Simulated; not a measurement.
# HfC: a trial structure relaxed

Aim: relax HfC from this start, caesium chloride type (Pm-3m, No. 221), and see where it ends.

Computed with an electronic-structure code (DFT PBE, scalar-relativistic, plane waves, PAW, unless a step's input says otherwise).

1 further run of the same task is left out (it didn't finish).

## Step 1: The structure to begin with

Symmetry: Pm-3m, No. 221, cubic system. The conventional cell has a = 2.933 Å, b = 2.933 Å, c = 2.933 Å, α = 90.00°, β = 90.00°, γ = 90.00°. Hf (site symmetry m-3m) is surrounded by 8 C at 2.54 Å. C (site symmetry m-3m) is surrounded by 8 Hf at 2.54 Å.

Coordinates:

```cif
data_structure
_symmetry_space_group_name_H-M 'Pm-3m'
_symmetry_Int_Tables_number 221
_cell_length_a 2.9333
_cell_length_b 2.9333
_cell_length_c 2.9333
_cell_angle_alpha 90.000
_cell_angle_beta 90.000
_cell_angle_gamma 90.000
_cell_volume 25.24
loop_
_atom_site_label
_atom_site_type_symbol
_atom_site_symmetry_multiplicity
_atom_site_Wyckoff_symbol
_atom_site_fract_x
_atom_site_fract_y
_atom_site_fract_z
_atom_site_occupancy
Hf1 Hf 1 a 0.00000 0.00000 0.00000 1
C1 C 1 b 0.50000 0.50000 0.50000 1
```

## Step 2: Probe: one point at the start

input.yaml

```yaml
crystal:
  lattice:
    - [2.9333135145, 0.0, 0.0]
    - [0.0, 2.9333135145, 0.0]
    - [0.0, 0.0, 2.9333135145]
  atoms:
    - { symbol: Hf, position: [0.0, 0.0, 0.0] }
    - { symbol: C, position: [0.5, 0.5, 0.5] }
basis:
  ecutwfc: 420
kpoints:
  mp_grid: { grid: [6, 6, 6] }
hamiltonian:
  xc: pbe
scf:
  occupations: { method: gaussian, width: 0.1 }
  lower_state_search: "off"
output:
  forces: true
  stress: true
  eigenvalues: true
```

On the command line:

```console
$ dft run input.yaml --threads 1 --pin off --max-ram 2560MiB --backend cpu --events-out ev --progress --plain --runs-dir out
```

The program printed, cut to the lines that bear on the results:

```text
Warning: RAYON_NUM_THREADS=1 ignored (pool sized by the plan → 1); use --threads N
[...]
Pseudopotentials: kind: paw
Pseudopotential: Hf, paw, valence charge 26, recommended cutoff 420 eV (normal), Hf.paw
Pseudopotential: C, paw, valence charge 4, recommended cutoff 420 eV (normal), C.paw
Functional definition: PBE
[...]
Crystal: 2 atoms, lattice volume = 25.239 Å³
Basis set: ecut = 420 eV, 485 PW (Γ), exchange–correlation on 40×40×40 points (8 copies of the dense FFT grid, shifted against one another)
Bands: 19, of which v1, the nominal top of the filled ones, is band 15 counted from 1 (14 counted from 0)
Symmetry: 48 space group operations
Space group: Pm-3m (ITA 221), of the structure as read, at distance tolerance 2.9e-5 Å
k-points: 20 of 216
[...]
SCF iter   1: F=—  HF=-15971.386506 eV  |F-HF|=—  |Δ(HF+E_count)|=         —  Δρ=4.90e-3  dr2=2.57e-3  ethr=1.77e-3  ⟨swp⟩=4.8  Hψ=1521  notcnv=0
[...]
SCF iter   7: F=-15971.387397 eV  HF=-15971.387397 eV  |F-HF|=8.44e-10  |Δ(HF+E_count)|=   2.71e-8  Δρ=2.51e-6  dr2=1.01e-9  ethr=2.41e-10  ⟨swp⟩=4.2  Hψ=1244  notcnv=0
[...]
SCF converged after 7 iterations
Free energy (F): -15971.387397 eV
[...]
E sigma→0 (E₀):  -15971.378482 eV
Entropy (-TS):   -0.017830 eV (-8.915 meV/atom)
Fermi energy:    20.410410 eV
[...]
--- Forces (eV/Å), atoms counted from 1 ---
  atom   1  Hf    -0.00000000     0.00000000     0.00000000
  atom   2  C      0.00000000    -0.00000000    -0.00000000
[...]
--- Stress (GPa, compression-positive) ---
       -6.096750       0.000000       0.000000
        0.000000      -6.096750       0.000000
        0.000000       0.000000      -6.096750
  P = ⅓ Tr σ = -6.0967 GPa (-60.967 kbar)
--- Band table (eV; the first three rows and the last of 20) ---
  k-point 0: bands = ["-41.3690", "-9.6709", "-9.6709", "-9.6709", "7.8398", "8.7357", "8.7357", "8.7357", "8.7590", "8.7590", "8.7590", "8.7838", "18.6069", "18.6069", "21.4563", "21.4563", "21.4563", "26.3168", "26.3168"]
[...]
```

Wall time 0.97 s (1 thread of Arm Neoverse V1, shared host); peak memory 0.27 GiB.

The probe gives pressure -6.1 GPa, largest force 0.00 eV/Å, gap on this mesh none (metal). With stress or forces this large, a rough relaxation on a coarse mesh goes ahead of the careful one.

## Step 3: A loose first relaxation

input.yaml, as its differences from that of step 2:

```diff
@@ -21 +21,6 @@
   eigenvalues: true
+relax:
+  adjacent_minimum: "off"
+  f_tol: 0.04
+  max_steps: 70
+  cell: { stress_tol: 0.4 }
```

On the command line:

```console
$ dft run input.yaml --threads 1 --pin off --max-ram 2560MiB --backend cpu --events-out ev --progress --plain --runs-dir out
```

The program printed:

```text
Warning: RAYON_NUM_THREADS=1 ignored (pool sized by the plan → 1); use --threads N
Engine: dft, aarch64-unknown-linux-gnu
[... 4 set-up lines as earlier in the session ...]
  parameter kappa = 0.804
  parameter beta = 0.06672455060314922
  exchange = pbe_x(kappa = kappa, mu = beta*pi^2/3)
  correlation = pbe_c(beta = beta)
Crystal: 2 atoms, lattice volume = 25.239 Å³
Basis set: ecut = 420 eV, 485 PW (Γ), exchange–correlation on 40×40×40 points (8 copies of the dense FFT grid, shifted against one another)
Bands: 19, of which v1, the nominal top of the filled ones, is band 15 counted from 1 (14 counted from 0)
[... 2 set-up lines as earlier in the session ...]
k-points: 20 of 216
Non-local potential: Hf, projectors of the file, l = 0: 3, l = 1: 2, l = 2: 2, l = 3: 3
Non-local potential: C, projectors of the file, l = 0: 2, l = 1: 2, l = 2: 1
PAW form: soft (Blöchl's): semilocal exchange-correlation on the pseudo side does not see the compensation charge
PAW one-centre angular grid: Hf, 590 points (default); XC on 64 Gauss nodes
PAW one-centre angular grid: C, 110 points (default); XC on 64 Gauss nodes
Initial density: superposition of atomic densities (neutral atoms: chi_scale 0, normalization atom), corrected by the library's trained network
Initial wavefunctions: pseudopotential atomic-orbital guess
Functional: x = pbe(κ = 0.804, μ = 0.2195149727645171), c = pbe(β = 0.06672455060314922)
SCF iter   1: F=—  HF=-15971.386506 eV  |F-HF|=—  |Δ(HF+E_count)|=         —  Δρ=4.90e-3  dr2=2.57e-3  ethr=1.77e-3  ⟨swp⟩=4.8  Hψ=1521  notcnv=0
preconditioner: auto → none  [insulator: Δε(μ)=0.191 eV  Ē_g=17.688 eV  σ=0.100 eV  W_gap=0.54  n_scr=6 (ndim 8)  ℏωp=39.1 eV  f_vac=0.000  D(μ)=3.60/eV (n_scr^D=56)  ε∞_Penn≈5.9]
SCF iter   2: F=—  HF=-15971.387033 eV  |F-HF|=—  |Δ(HF+E_count)|=   5.27e-4  Δρ=2.41e-3  dr2=5.20e-4  ethr=8.57e-6  ⟨swp⟩=2.1  Hψ=744  notcnv=0
SCF iter   3: F=—  HF=-15971.387380 eV  |F-HF|=—  |Δ(HF+E_count)|=   3.47e-4  Δρ=5.51e-4  dr2=4.01e-5  ethr=1.73e-6  ⟨swp⟩=2.1  Hψ=605  notcnv=0
SCF iter   4: F=—  HF=-15971.387337 eV  |F-HF|=—  |Δ(HF+E_count)|=   4.37e-5  Δρ=1.24e-4  dr2=2.24e-6  ethr=1.34e-7  ⟨swp⟩=2.2  Hψ=699  notcnv=0
SCF iter   5: F=—  HF=-15971.387397 eV  |F-HF|=—  |Δ(HF+E_count)|=   6.06e-5  Δρ=5.19e-5  dr2=8.12e-7  ethr=7.47e-9  ⟨swp⟩=2.1  Hψ=647  notcnv=0
SCF iter   6: F=—  HF=-15971.387397 eV  |F-HF|=—  |Δ(HF+E_count)|=   2.09e-7  Δρ=1.61e-5  dr2=7.23e-8  ethr=3.33e-10  ⟨swp⟩=3.9  Hψ=1758  notcnv=0
SCF iter   7: F=-15971.387397 eV  HF=-15971.387397 eV  |F-HF|=8.44e-10  |Δ(HF+E_count)|=   2.71e-8  Δρ=2.51e-6  dr2=1.01e-9  ethr=2.41e-10  ⟨swp⟩=4.2  Hψ=1244  notcnv=0
SCF 1 converged in 7 iterations: F = -15971.387397 eV  dr2 = 1.01e-9
relax step   1: F+E_penalty+E_count = -15971.38739687 eV  Δ(F+E_penalty+E_count) = +0.000e0 eV  max|allowed force component| = 9.368e-31 eV/Å  Δτ_max = 0.0000 Å  P = -6.097 GPa  Ω = 25.239 Å³  (7 SCF iters, dr2 threshold 1.00e-7 eV, accepted)
Crystal: 2 atoms, lattice volume = 23.632 Å³
Basis set: ecut = 420 eV, 461 PW (Γ), exchange–correlation on 40×40×40 points (8 copies of the dense FFT grid, shifted against one another)
Initial density: handed on by an earlier stage of this run
Initial wavefunctions: those handed on with the density
iter 1 solved again at ethr=8.55e-5 eV; its pass at ethr=3.10e-3 eV (dr2=2.56e-2 eV) is discarded
SCF iter   1: F=—  HF=-15971.391757 eV  |F-HF|=—  |Δ(HF+E_count)|=         —  Δρ=9.17e-3  dr2=2.59e-2  ethr=8.55e-5  ⟨swp⟩=1.1  Hψ=2117  notcnv=0
preconditioner: auto → none  [metal: Δε(μ)=0.071 eV  Ē_g=17.823 eV  σ=0.100 eV  W_gap=0.37  n_scr=6 (ndim 8)  ℏωp=40.4 eV  f_vac=0.000  D(μ)=3.13/eV (n_scr^D=56)]
SCF iter   2: F=—  HF=-15971.388350 eV  |F-HF|=—  |Δ(HF+E_count)|=   3.41e-3  Δρ=2.98e-3  dr2=2.64e-3  ethr=8.55e-5  ⟨swp⟩=1.4  Hψ=389  notcnv=0
SCF iter   3: F=—  HF=-15971.388069 eV  |F-HF|=—  |Δ(HF+E_count)|=   2.82e-4  Δρ=6.02e-4  dr2=4.39e-5  ethr=8.81e-6  ⟨swp⟩=2.2  Hψ=569  notcnv=0
SCF iter   4: F=—  HF=-15971.388143 eV  |F-HF|=—  |Δ(HF+E_count)|=   7.47e-5  Δρ=3.92e-4  dr2=1.70e-5  ethr=1.46e-7  ⟨swp⟩=2.2  Hψ=691  notcnv=0
SCF iter   5: F=—  HF=-15971.388138 eV  |F-HF|=—  |Δ(HF+E_count)|=   5.84e-6  Δρ=7.84e-5  dr2=5.66e-7  ethr=5.67e-8  ⟨swp⟩=2.7  Hψ=739  notcnv=0
SCF iter   6: F=-15971.388137 eV  HF=-15971.388137 eV  |F-HF|=5.29e-8  |Δ(HF+E_count)|=   4.50e-7  Δρ=1.35e-5  dr2=1.71e-8  ethr=6.67e-10  ⟨swp⟩=5.3  Hψ=1725  notcnv=0
the search or the solves at the SCF's close seem to have found levels that the self-consistency loop had missed (the run counts 1). By its estimate they hold under 1e-12 electrons; where the run keeps them, the occupations were computed again with them
SCF 2 converged in 6 iterations: F = -15971.388137 eV  dr2 = 1.71e-8
relax step   2: F+E_penalty+E_count = -15971.38813710 eV  Δ(F+E_penalty+E_count) = -7.402e-4 eV  max|allowed force component| = 2.794e-31 eV/Å  Δτ_max = 0.0000 Å  P = +7.141 GPa  Ω = 23.632 Å³  energy of the carried Pulay correction = +2.421e-3 eV  (6 SCF iters, dr2 threshold 2.00e-7 eV, rejected (line search))
Crystal: 2 atoms, lattice volume = 24.473 Å³
iter 1 solved again at ethr=2.90e-5 eV; its pass at ethr=3.10e-3 eV (dr2=8.69e-3 eV) is discarded
SCF iter   1: F=—  HF=-15971.405347 eV  |F-HF|=—  |Δ(HF+E_count)|=         —  Δρ=5.15e-3  dr2=8.74e-3  ethr=2.90e-5  ⟨swp⟩=1.0  Hψ=2116  notcnv=0
preconditioner: auto → none  [insulator: Δε(μ)=0.221 eV  Ē_g=17.794 eV  σ=0.100 eV  W_gap=0.53  n_scr=6 (ndim 8)  ℏωp=39.7 eV  f_vac=0.000  D(μ)=3.65/eV (n_scr^D=56)  ε∞_Penn≈6.0]
SCF iter   2: F=—  HF=-15971.404258 eV  |F-HF|=—  |Δ(HF+E_count)|=   1.09e-3  Δρ=1.73e-3  dr2=9.58e-4  ethr=2.90e-5  ⟨swp⟩=1.4  Hψ=387  notcnv=0
SCF iter   3: F=—  HF=-15971.404146 eV  |F-HF|=—  |Δ(HF+E_count)|=   1.12e-4  Δρ=3.49e-4  dr2=1.42e-5  ethr=3.19e-6  ⟨swp⟩=1.9  Hψ=440  notcnv=0
SCF iter   4: F=—  HF=-15971.404219 eV  |F-HF|=—  |Δ(HF+E_count)|=   7.22e-5  Δρ=1.41e-4  dr2=3.35e-6  ethr=4.73e-8  ⟨swp⟩=2.0  Hψ=688  notcnv=0
SCF iter   5: F=—  HF=-15971.404211 eV  |F-HF|=—  |Δ(HF+E_count)|=   7.24e-6  Δρ=1.24e-5  dr2=1.38e-8  ethr=1.12e-8  ⟨swp⟩=2.8  Hψ=702  notcnv=0
SCF iter   6: F=—  HF=-15971.404214 eV  |F-HF|=—  |Δ(HF+E_count)|=   2.99e-6  Δρ=3.37e-6  dr2=3.22e-9  ethr=4.27e-12  ⟨swp⟩=5.3  Hψ=1680  notcnv=0
SCF iter   7: F=-15971.404214 eV  HF=-15971.404214 eV  |F-HF|=4.00e-11  |Δ(HF+E_count)|=   1.01e-9  Δρ=5.02e-7  dr2=2.17e-11  ethr=4.27e-12  ⟨swp⟩=4.5  Hψ=1413  notcnv=0
SCF 3 converged in 7 iterations: F = -15971.404214 eV  dr2 = 2.17e-11
relax step   3: F+E_penalty+E_count = -15971.40421434 eV  Δ(F+E_penalty+E_count) = -1.682e-2 eV  max|allowed force component| = 1.052e-30 eV/Å  Δτ_max = 0.0000 Å  P = -0.312 GPa  Ω = 24.473 Å³  energy of the carried Pulay correction = +1.135e-3 eV  (7 SCF iters, accepted)
Initial wavefunctions: pseudopotential atomic-orbital guess (no wavefunctions were taken with the density)
iter 1 solved again at ethr=3.08e-9 eV; its pass at ethr=3.10e-3 eV (dr2=9.25e-7 eV) is discarded
SCF iter   1: F=—  HF=-15971.403267 eV  |F-HF|=—  |Δ(HF+E_count)|=         —  Δρ=1.01e-4  dr2=7.80e-7  ethr=3.08e-9  ⟨swp⟩=4.2  Hψ=2977  notcnv=0
preconditioner: auto → none  [metal: Δε(μ)=0.030 eV  Ē_g=17.757 eV  σ=0.100 eV  W_gap=0.17  n_scr=6 (ndim 8)  ℏωp=39.7 eV  f_vac=0.000  D(μ)=3.58/eV (n_scr^D=56)]
SCF iter   2: F=—  HF=-15971.403336 eV  |F-HF|=—  |Δ(HF+E_count)|=   6.86e-5  Δρ=5.14e-5  dr2=1.29e-7  ethr=2.60e-9  ⟨swp⟩=2.0  Hψ=674  notcnv=0
SCF iter   3: F=—  HF=-15971.403336 eV  |F-HF|=—  |Δ(HF+E_count)|=   1.67e-7  Δρ=2.40e-5  dr2=2.01e-8  ethr=4.28e-10  ⟨swp⟩=2.0  Hψ=679  notcnv=0
SCF iter   4: F=—  HF=-15971.403336 eV  |F-HF|=—  |Δ(HF+E_count)|=   6.32e-8  Δρ=5.38e-6  dr2=1.29e-9  ethr=6.71e-11  ⟨swp⟩=2.1  Hψ=601  notcnv=0
iter 5 did not close the SCF: its close was put off for the readings that it lacked (scf_convergence_deferred on its scf_iter line)
SCF iter   5: F=-15971.403336 eV  HF=-15971.403336 eV  |F-HF|=0.00e0  |Δ(HF+E_count)|=   3.45e-9  Δρ=3.59e-7  dr2=8.39e-12  ethr=4.29e-12  ⟨swp⟩=2.8  Hψ=673  notcnv=0
SCF iter   6: F=-15971.403336 eV  HF=-15971.403336 eV  |F-HF|=3.64e-12  |Δ(HF+E_count)|=  7.28e-12  Δρ=5.21e-8  dr2=7.16e-13  ethr=1.00e-12  ⟨swp⟩=3.3  Hψ=1335  notcnv=0
SCF 4 converged in 6 iterations: F = -15971.403336 eV  dr2 = 7.16e-13
relax step   4: F+E_penalty+E_count = -15971.40333622 eV  Δ(F+E_penalty+E_count) = +8.781e-4 eV  max|allowed force component| = 1.643e-30 eV/Å  Δτ_max = 0.0000 Å  P = -0.380 GPa  Ω = 24.473 Å³  stress off target by 3.80e-1 GPa  SCF on the basis re-selected at this cell (its energy is not comparable with the rows above)  (6 SCF iters)
basis re-selected at this cell: Δ(F+E_penalty+E_count) = +8.781e-4 eV, ΔP = -0.068 GPa vs the last step (what re-selecting the basis moved, of the pressure what is left beyond the Pulay correction that the steps carried, after the strain that the cell walked since its last selection, with what the two solves' SCF thresholds leave and, on support functions, any second-order correction that the steps lacked; it is no measure of the basis error at this ecutwfc). This SCF's stress stands 3.80e-1 GPa from its target on what of the cell is left free (relax.cell.stress_tol is 4.00e-1 GPa) and its largest allowed force component is 1.64e-30 eV/Å (relax.f_tol is 4.00e-2 eV/Å): within both
SCF converged after 6 iterations
Free energy (F): -15971.403336 eV
Harris-Foulkes:  -15971.403336 eV  (|F-HF|=3.64e-12)
Internal energy: -15971.385422 eV  (E = F + TS)
E sigma→0 (E₀):  -15971.394379 eV
Entropy (-TS):   -0.017915 eV (-8.957 meV/atom)
Fermi energy:    21.111529 eV
--- Per-component energies (eV) ---
  E_band       = 130.678207
  E_kinetic    = 511.356966
  E_local      = -4962.303939  (includes V_loc(G=0)·N_el)
  E_nonlocal   = -1217.287400
  E_hartree    = 2354.117844
  E_xc         = -348.537508
  E_vxc        = -326.492350  (∫ρ·V_xc dr)
  E_paw        = -7026.090377  (= ΣΔE_a)
  E_vpaw       = 1417.169299  (= ΣTr[D̂ρ^β])
  E_aug_tail   = 0.000004  (compensation charges beyond the density's cutoff)
  E_ewald      = -5282.641013
  E_smearing   = -0.017915  (= −TS)
  E_closure    = -0.000000  (closes the sum)
  Σ components = -15971.403336   (vs F -15971.403336, Δ=0.00e0)
--- Forces (eV/Å), atoms counted from 1 ---
  atom   1  Hf     0.00000000     0.00000000    -0.00000000
  atom   2  C      0.00000000     0.00000000     0.00000000
  max |Σ_I F_I| component: 9.20e-31 eV/Å
--- Stress (GPa, compression-positive) ---
       -0.380060      -0.000000      -0.000000
       -0.000000      -0.380060      -0.000000
       -0.000000      -0.000000      -0.380060
  P = ⅓ Tr σ = -0.3801 GPa (-3.801 kbar)
--- Band table (eV; the first three rows and the last of 20) ---
  k-point 0: bands = ["-40.5792", "-8.8595", "-8.8595", "-8.8595", "8.3516", "9.5390", "9.5390", "9.5390", "9.5642", "9.5642", "9.5642", "9.5915", "19.2161", "19.2161", "22.1825", "22.1825", "22.1825", "27.2180", "27.2180"]
  k-point 1: bands = ["-40.5633", "-9.1331", "-8.8345", "-8.8345", "8.9116", "9.5305", "9.5456", "9.5456", "9.5488", "9.5743", "9.5743", "9.5876", "18.4946", "19.4694", "21.5453", "21.5453", "22.4902", "27.3508", "27.7469"]
  k-point 2: bands = ["-40.5312", "-9.6470", "-8.7840", "-8.7840", "9.4389", "9.5140", "9.5529", "9.5529", "9.5797", "9.6022", "9.6022", "10.4226", "16.0876", "20.0474", "20.5008", "20.5008", "25.3384", "27.6317", "28.7925"]
  k-point 19: bands = ["-40.3924", "-9.5659", "-9.5659", "-9.5659", "9.4107", "9.5372", "9.5372", "9.5372", "9.5987", "9.5987", "9.5987", "13.9591", "15.6235", "15.6235", "15.6235", "29.8047", "29.8047", "29.8047", "30.1136"]
--- Relaxed structure (3 steps of the walk, 2 accepted, 1 SCFs on fresh bases) ---
  F+E_penalty+E_count = -15971.40333622 eV   max|allowed force component| = 1.643e-30 eV/Å   (the final SCF, on the basis selected at the relaxed cell)
  cell:  # Å, volume = 24.4726 Å³
    - [2.9033115500078797, -1.925929944387236e-34, -3.209883240645393e-34]
    - [-2.5679065925163143e-34, 2.9033115500078797, 3.209883240645393e-35]
    - [-3.209883240645393e-34, 0.0, 2.9033115500078797]
  atoms:
    - { symbol: Hf, position: [-5.831526040442975e-49, 1.2634973087626444e-49, -1.463023860841312e-98] }
    - { symbol: C, position: [0.49999999999999994, 0.49999999999999994, 0.49999999999999994] }
```

Run time: 3.9 s. Hardware: 1 thread of Arm Neoverse V1, shared host; peak memory 0.28 GiB.

Relaxation path:

| step | E - E(step 1) (eV/cell) | largest force component (eV/Å) | pressure (GPa) | volume (Å³) |
| --- | --- | --- | --- | --- |
| 1 | 0.0000 | 0.0000 | -6.10 | 25.24 |
| 2 | -0.0007 | 0.0000 | 7.14 | 23.63 |
| 3 | -0.0168 | 0.0000 | -0.31 | 24.47 |
| 4 | -0.0159 | 0.0000 | -0.38 | 24.47 |

Step 1 is the start. Step 4 repeats the geometry before it on a plane-wave basis chosen anew for that cell, so its energy need not be comparable with the rows above. Step 2 was tried and not accepted. The walk judges its steps with a correction for the finite basis (Pulay term) that this column leaves out, so accepted steps can climb here and lower ones be refused.

|  | before | after | change |
| --- | --- | --- | --- |
| a (Å) | 2.933 | 2.903 | -1.0 % |
| b (Å) | 2.933 | 2.903 | -1.0 % |
| c (Å) | 2.933 | 2.903 | -1.0 % |
| volume (Å³/atom) | 12.62 | 12.24 | -3.0 % |
| shortest distance (Å) | 2.540 | 2.514 | -1.0 % |
| space group (0.01 Å) | Pm-3m | Pm-3m | same |

Forces and stress were held to the start's 48 operations: a distortion of lower symmetry was not tested.

## Step 4: Relaxing cell and atoms

input.yaml

```yaml
crystal:
  lattice:
    - [2.90331155, 0.0, 0.0]
    - [0.0, 2.90331155, 0.0]
    - [0.0, 0.0, 2.90331155]
  atoms:
    - { symbol: Hf, position: [0.0, 0.0, 0.0] }
    - { symbol: C, position: [0.5, 0.5, 0.5] }
basis:
  ecutwfc: 420
kpoints:
  mp_grid: { grid: [20, 20, 20] }
hamiltonian:
  xc: pbe
scf:
  occupations: { method: gaussian, width: 0.1 }
output:
  forces: true
  stress: true
  eigenvalues: true
relax:
  adjacent_minimum: "off"
  f_tol: 0.01
  max_steps: 80
  cell: { stress_tol: 0.05 }
```

On the command line:

```console
$ dft run input.yaml --threads 1 --pin off --max-ram 2560MiB --backend cpu --events-out ev --progress --plain --runs-dir out
```

The program printed, cut to the lines that bear on the results:

```text
Warning: RAYON_NUM_THREADS=1 ignored (pool sized by the plan → 1); use --threads N
[...]
[... 4 set-up lines as earlier in the session ...]
[...]
Crystal: 2 atoms, lattice volume = 24.473 Å³
Basis set: ecut = 420 eV, 461 PW (Γ), exchange–correlation on 40×40×40 points (8 copies of the dense FFT grid, shifted against one another)
Bands: 19, of which v1, the nominal top of the filled ones, is band 15 counted from 1 (14 counted from 0)
[... 2 set-up lines as earlier in the session ...]
k-points: 286 of 8000
[...]
SCF iter   1: F=—  HF=-15971.427078 eV  |F-HF|=—  |Δ(HF+E_count)|=         —  Δρ=3.61e-3  dr2=1.38e-3  ethr=1.77e-3  ⟨swp⟩=5.2  Hψ=22654  notcnv=0
[...]
       -0.005799      -0.000000       0.000000
       -0.000000      -0.005799      -0.000000
        0.000000      -0.000000      -0.005799
  P = ⅓ Tr σ = -0.0058 GPa (-0.058 kbar)
--- Band table (eV; the first three rows and the last of 286) ---
  k-point 0: bands = ["-40.5506", "-8.8270", "-8.8270", "-8.8270", "8.4029", "9.5701", "9.5701", "9.5701", "9.5936", "9.5936", "9.5936", "9.6251", "19.2486", "19.2486", "22.2564", "22.2564", "22.2564", "27.2653", "27.2653"]
[...]
--- Relaxed structure (3 steps of the walk, 3 accepted, 1 SCFs on fresh bases) ---
  F+E_penalty+E_count = -15971.42784320 eV   max|allowed force component| = 4.437e-31 eV/Å   (the final SCF, on the basis selected at the relaxed cell)
  cell:  # Å, volume = 24.4180 Å³
    - [2.9011491451825644, -1.1234591342258874e-34, -4.81482486096809e-35]
    - [-1.1234591342258874e-34, 2.9011491451825644, -1.6049416203226965e-35]
    - [-4.81482486096809e-35, -1.6049416203226965e-35, 2.9011491451825644]
  atoms:
    - { symbol: Hf, position: [-6.046216077743599e-36, -3.23904432735097e-37, -3.454980615838311e-37] }
    - { symbol: C, position: [0.5, 0.5, 0.5] }
```

Wall time 34 s (1 thread of Arm Neoverse V1, shared host); peak memory 0.41 GiB.

The steps of the relaxation:

| step | E - E(step 1) (eV/cell) | largest force component (eV/Å) | pressure (GPa) | volume (Å³) |
| --- | --- | --- | --- | --- |
| 1 | 0.0000 | 0.0000 | -0.46 | 24.47 |
| 2 | -0.0002 | 0.0000 | 0.42 | 24.37 |
| 3 | -0.0002 | 0.0000 | 0.00 | 24.42 |
| 4 | -0.0001 | 0.0000 | -0.01 | 24.42 |

Step 1 is the start. Step 4 repeats the geometry before it on a plane-wave basis chosen anew for that cell, so its energy need not be comparable with the rows above.

|  | before | after | change |
| --- | --- | --- | --- |
| a (Å) | 2.903 | 2.901 | -0.1 % |
| b (Å) | 2.903 | 2.901 | -0.1 % |
| c (Å) | 2.903 | 2.901 | -0.1 % |
| volume (Å³/atom) | 12.24 | 12.21 | -0.2 % |
| shortest distance (Å) | 2.514 | 2.512 | -0.1 % |
| space group (0.01 Å) | Pm-3m | Pm-3m | same |

Forces and stress were held to the start's 48 operations: a distortion of lower symmetry was not tested.

(Continued in part 2 of 2.)
